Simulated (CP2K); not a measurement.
**CH5BrOSi (SMILES O[SiH2]CBr) at GFN1-xTB**

What is the energy difference between two shapes of CH5BrOSi at GFN1-xTB? Input form: an ASE script.

The results are computed with CP2K 2026.2.

2 further runs of the same task are left out: 1 that didn't finish, 1 set aside as unsound or not needed.

## 1. The molecule

The species is CH5BrOSi (9 atoms), meant as a singlet with charge 0. SMILES: `O[SiH2]CBr`. The coordinates come from a GFN2-xTB relaxation. This is one conformer, not always the lowest.

Bond lengths: O1–Si2 1.622 Å, Si2–C3 1.912 Å, C3–Br4 1.954 Å, O1–H5 0.952 Å, Si2–H6 1.452 Å, Si2–H7 1.462 Å, C3–H8 1.087 Å, C3–H9 1.088 Å. Some angles: O1–Si2–C3 110.5°, Si2–C3–Br4 108.9°, O1–Si2–H6 102.2°, O1–Si2–H7 112.4°, C3–Si2–H6 109.6°, C3–Si2–H7 106.8°, Si2–O1–H5 124.1°, Si2–C3–H8 113.0°, Si2–C3–H9 114.1°, Br4–C3–H8 106.0°.

## 2. Energy and forces at GFN1-xTB

Input file calc.py:

```python
import numpy as np
from ase import Atoms
from ase.calculators.cp2k import CP2K

atoms = Atoms(['O', 'Si', 'C', 'Br', 'H', 'H', 'H', 'H', 'H'],
              positions=[(-0.483780, 1.842560, -0.296100),
                         (0.297670, 0.625730, 0.438570),
                         (-0.267330, -1.057520, -0.269580),
                         (0.541510, -2.490290, 0.783670),
                         (-0.377600, 2.066830, -1.215700),
                         (-0.157780, 0.753790, 1.811720),
                         (1.745440, 0.699890, 0.248930),
                         (-1.342340, -1.206970, -0.204450),
                         (0.044190, -1.234030, -1.297060)])
atoms.set_cell([11.1, 12.6, 11.1])
atoms.center()
cp2k_input = """
&FORCE_EVAL
    METHOD QUICKSTEP
    &DFT
        CHARGE 0
        MULTIPLICITY 1
        &QS
            METHOD XTB
            EPS_DEFAULT 1.0E-10
            &XTB
                GFN_TYPE 1
                CHECK_ATOMIC_CHARGES F
            &END XTB
        &END QS
        &POISSON
            PERIODIC NONE
            POISSON_SOLVER ANALYTIC
        &END POISSON
        ! self-consistent field
        &SCF
            SCF_GUESS ATOMIC
            EPS_SCF 1.0E-07
            MAX_SCF 100
            ADDED_MOS 8
            &DIAGONALIZATION
                ALGORITHM STANDARD
            &END DIAGONALIZATION
            &MIXING
                METHOD BROYDEN_MIXING
                ALPHA 0.2
                NBUFFER 8
            &END MIXING
            &SMEAR ON
                METHOD FERMI_DIRAC
                ELECTRONIC_TEMPERATURE [K] 300
            &END SMEAR
        &END SCF
        ! extra output
        &PRINT
            &MOMENTS
                PERIODIC F
                REFERENCE COM
                MAX_MOMENT 1
            &END MOMENTS
            &MO ON
                ENERGIES T
                OCCUPATION_NUMBERS T
                NDIGITS 6
                &EACH
                    QS_SCF 0
                &END EACH
                ADD_LAST NUMERIC
            &END MO
            &HIRSHFELD OFF
            &END HIRSHFELD
        &END PRINT
    &END DFT
    &SUBSYS
    &END SUBSYS
&END FORCE_EVAL
"""
cp2k = CP2K(command="cp2k.psmp -s", label="calc", inp=cp2k_input, basis_set=None, basis_set_file=None, potential_file=None, pseudo_potential=None, xc=None, cutoff=None, max_scf=None, charge=None, uks=False,
            force_eval_method=None, print_level="LOW", poisson_solver=None, stress_tensor=False)
atoms.calc = cp2k
print("E / eV:", round(atoms.get_potential_energy(), 6))
forces = atoms.get_forces()
print(np.array2string(forces, precision=5, suppress_small=True))
print("largest force / (eV/A): %.4f" % np.linalg.norm(forces, axis=1).max())
```

Command:

```console
$ OMP_NUM_THREADS=1 python calc.py
```

Output:

```text
E / eV: -416.930836
[[ 0.50493 -0.26518 -0.39519]
 [ 0.03653 -0.36139  0.51988]
 [-0.0808   0.52044 -0.11048]
 [ 0.32557 -0.29791  0.41898]
 [-0.37954  0.51327 -0.05963]
 [ 0.17662 -0.02892 -0.12213]
 [-0.26093  0.07544  0.11723]
 [-0.18944 -0.09438 -0.17207]
 [-0.13295 -0.06138 -0.19658]]
largest force / (eV/A): 0.6939
```

calc.out, cut to the lines that bear on the results:

```text
CP2K| version string:                                       CP2K version 2026.2
[...]
 GLOBAL| Method name                                                        CP2K
[...]
 GLOBAL| Run type                                                   ENERGY_FORCE
[...]
 *** WARNING in qs_kind_types.F:2330 :: Information provided in the input ***
 *** file regarding BASIS for KIND <O> will be ignored!                   ***
 *** WARNING in qs_kind_types.F:2330 :: Information provided in the input ***
 *** file regarding BASIS for KIND <Si> will be ignored!                  ***
 *** WARNING in qs_kind_types.F:2330 :: Information provided in the input ***
 *** file regarding BASIS for KIND <C> will be ignored!                   ***
 *** WARNING in qs_kind_types.F:2330 :: Information provided in the input ***
 *** file regarding BASIS for KIND <Br> will be ignored!                  ***
 *** WARNING in qs_kind_types.F:2330 :: Information provided in the input ***
[... 117 lines left out ...]
  *** SCF run converged in    65 steps ***
[...]
 ENERGY| Total FORCE_EVAL ( QS ) energy [hartree]            -15.321926964207622
[...]
```

It took 1.6 s on 1 thread of Arm Neoverse N1, shared host; peak memory 0.15 GiB.

## 3. The distorted shape at the same level

Input file job.py:

```python
import numpy as np
from ase import Atoms
from ase.calculators.cp2k import CP2K

atoms = Atoms(['O', 'Si', 'C', 'Br', 'H', 'H', 'H', 'H', 'H'],
              positions=[(-0.326586, 1.874274, -0.244803),
                         (0.309575, 0.644188, 0.502773),
                         (-0.234682, -1.069855, -0.302636),
                         (0.452082, -2.608150, 0.769079),
                         (-0.495426, 2.090448, -1.156906),
                         (-0.085645, 0.817587, 1.914760),
                         (1.777534, 0.761354, 0.251943),
                         (-1.257367, -1.288726, -0.202778),
                         (0.126465, -1.217255, -1.166576)])
atoms.set_cell([11.0, 12.7, 11.1])
atoms.center()
template = """
&FORCE_EVAL
   METHOD Quickstep
   &DFT
      ! Quickstep
      &QS
         METHOD XTB
         EPS_DEFAULT 1.0E-10
         &XTB
            GFN_TYPE 1
            CHECK_ATOMIC_CHARGES F
         &END XTB
      &END QS
      &POISSON
         PERIODIC NONE
         POISSON_SOLVER ANALYTIC
      &END POISSON
      ! self-consistent field
      &SCF
         SCF_GUESS ATOMIC
         EPS_SCF 1.0E-07
         MAX_SCF 100
         ADDED_MOS 8
         &DIAGONALIZATION
            ALGORITHM STANDARD
         &END DIAGONALIZATION
         &MIXING
            METHOD BROYDEN_MIXING
            ALPHA 0.2
            NBUFFER 8
         &END MIXING
         &SMEAR ON
            METHOD FERMI_DIRAC
            ELECTRONIC_TEMPERATURE [K] 300
         &END SMEAR
      &END SCF
      &PRINT
         &MOMENTS
            PERIODIC F
            REFERENCE COM
            MAX_MOMENT 1
         &END MOMENTS
         &MO ON
            ENERGIES T
            OCCUPATION_NUMBERS T
            NDIGITS 6
            &EACH
               QS_SCF 0
            &END EACH
            ADD_LAST NUMERIC
         &END MO
         &HIRSHFELD OFF
         &END HIRSHFELD
      &END PRINT
   &END DFT
   &SUBSYS
   &END SUBSYS
&END FORCE_EVAL
"""
calculator = CP2K(command="cp2k.psmp -s", label="job", inp=template, basis_set=None, basis_set_file=None, potential_file=None, pseudo_potential=None, xc=None, cutoff=None, max_scf=None, charge=None, uks=False,
            force_eval_method=None, print_level="LOW", poisson_solver=None, stress_tensor=False)
atoms.calc = calculator
e = atoms.get_potential_energy()
f = atoms.get_forces()
print(f"energy = {e:.6f} eV")
print("forces (eV/angstrom):")
for s, v in zip(atoms.get_chemical_symbols(), f):
    print(f"{s:2s} {v[0]:10.5f} {v[1]:10.5f} {v[2]:10.5f}")
```

Command:

```console
$ OMP_NUM_THREADS=1 python job.py
```

Output:

```text
energy = -416.350333 eV
forces (eV/angstrom):
O    -0.73828    0.80989   -1.19564
Si    1.21442   -1.65972    0.91465
C    -1.13667    1.71511    7.32134
Br    0.39616    0.09025    0.21809
H    -0.18869    0.48255    0.13022
H     0.17578   -0.19809   -0.56522
H    -0.56125   -0.21923    0.35821
H    -1.53469    0.09160   -0.45503
H     2.37322   -1.11236   -6.72662
```

job.out, cut to the lines that bear on the results:

```text
CP2K| version string:                                       CP2K version 2026.2
[...]
 GLOBAL| Method name                                                        CP2K
[...]
 GLOBAL| Run type                                                   ENERGY_FORCE
[...]
 *** WARNING in qs_kind_types.F:2330 :: Information provided in the input ***
 *** file regarding BASIS for KIND <O> will be ignored!                   ***
 *** WARNING in qs_kind_types.F:2330 :: Information provided in the input ***
 *** file regarding BASIS for KIND <Si> will be ignored!                  ***
 *** WARNING in qs_kind_types.F:2330 :: Information provided in the input ***
 *** file regarding BASIS for KIND <C> will be ignored!                   ***
 *** WARNING in qs_kind_types.F:2330 :: Information provided in the input ***
 *** file regarding BASIS for KIND <Br> will be ignored!                  ***
 *** WARNING in qs_kind_types.F:2330 :: Information provided in the input ***
[... 103 lines left out ...]
  *** SCF run converged in    51 steps ***
[...]
 ENERGY| Total FORCE_EVAL ( QS ) energy [hartree]            -15.300593860216699
[...]
```

Run time: 1.6 s. Hardware: 1 thread of Arm Neoverse N1, shared host; peak memory 0.15 GiB.

## 4. Summary of results

Level: GFN1-xTB.

| quantity | value |
| --- | --- |
| first shape: total energy | -15.32193 Eh |
| first shape: dipole moment (from atomic charges alone) | 1.93 D |
| first shape: HOMO energy | -11.02 eV |
| first shape: LUMO energy | -6.28 eV |
| first shape: HOMO–LUMO gap | 4.74 eV |
| first shape: dispersion energy | -7.88 kJ/mol |
| distorted shape: total energy | -15.30059 Eh |
| distorted shape: dipole moment (from atomic charges alone) | 2.19 D |
| distorted shape: HOMO energy | -10.88 eV |
| distorted shape: LUMO energy | -6.41 eV |
| distorted shape: HOMO–LUMO gap | 4.48 eV |
| distorted shape: dispersion energy | -7.79 kJ/mol |
| energy change with the atoms displaced | 0.581 eV |

What this shows: With the atoms displaced the energy rises by 0.58 eV (56.0 kJ/mol). The first shape isn't relaxed at this level, so the change isn't measured from a minimum. The dipole (first shape) comes from point charges on the atoms alone, without atomic dipoles, so it is partial. The dipole (distorted shape) comes from point charges on the atoms alone, without atomic dipoles, so it is partial.
